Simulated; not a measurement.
# CaTiO3: the cost of one run

Computed with an electronic-structure code (DFT PBE, scalar-relativistic, plane waves, PAW, unless a step's input says otherwise).

## 1. The starting structure

The structure is orthorhombic, space group Cmmm (No. 65). The conventional cell has a = 5.302 Å, b = 5.366 Å, c = 3.777 Å, α = 90.00°, β = 90.00°, γ = 90.00°. Ca (site symmetry mmm) is surrounded by 12 O at 2.65 to 2.68 Å. Ti (site symmetry mmm) is surrounded by 6 O at 1.89 Å. Around O (site symmetry mmm) lie 2 Ti at 1.89 Å and 4 Ca at 2.65 to 2.68 Å. O (site symmetry 2/m) has 2 Ti at 1.89 Å and 4 Ca at 2.67 Å as nearest neighbours.

As a file:

```xyz
5
Lattice="2.6510 -2.6830 0.0000 2.6510 2.6830 0.0000 0.0000 0.0000 3.7770" Properties=species:S:1:pos:R:3 pbc="T T T"
Ca    2.6510    0.0000    0.0000
Ti    0.0000    0.0000    1.8885
O     0.0000    0.0000    0.0000
O     1.3255    1.3415    1.8885
O     1.3255   -1.3415    1.8885
```

The start is a polymorph listed in a database, not an invented cell.

## 2. The guess as it stands, on a coarse mesh

The input, input.yaml:

```yaml
crystal:
  lattice:
    - [2.65100002, -2.68300009, 0.0]
    - [2.65100002, 2.68300009, 0.0]
    - [0.0, 0.0, 3.77699995]
  atoms:
    - { symbol: Ca, position: [0.5, 0.5, 0.0] }
    - { symbol: Ti, position: [0.0, 0.0, 0.5], spin: 1.0 }
    - { symbol: O, position: [0.0, 0.0, 0.0] }
    - { symbol: O, position: [0.0, 0.5, 0.5] }
    - { symbol: O, position: [0.5, 0.0, 0.5] }
basis:
  ecutwfc: 420
kpoints:
  mp_grid: { grid: [4, 4, 4] }
hamiltonian:
  xc: pbe
scf:
  occupations: { method: gaussian, width: 0.1 }
  lower_state_search: "off"
output:
  forces: true
  stress: true
  eigenvalues: true
  populations: true
magnetization:
  spin_polarized: true
```

Command:

```sh
$ dft run input.yaml --threads 1 --pin off --max-ram 2560MiB --backend cpu --events-out ev --progress --plain --runs-dir out
```

Q: Estimate wall time and peak memory on 1 thread of Intel Xeon at 2.70GHz, shared host.

About 9.1 s, with a peak of 0.37 GiB.
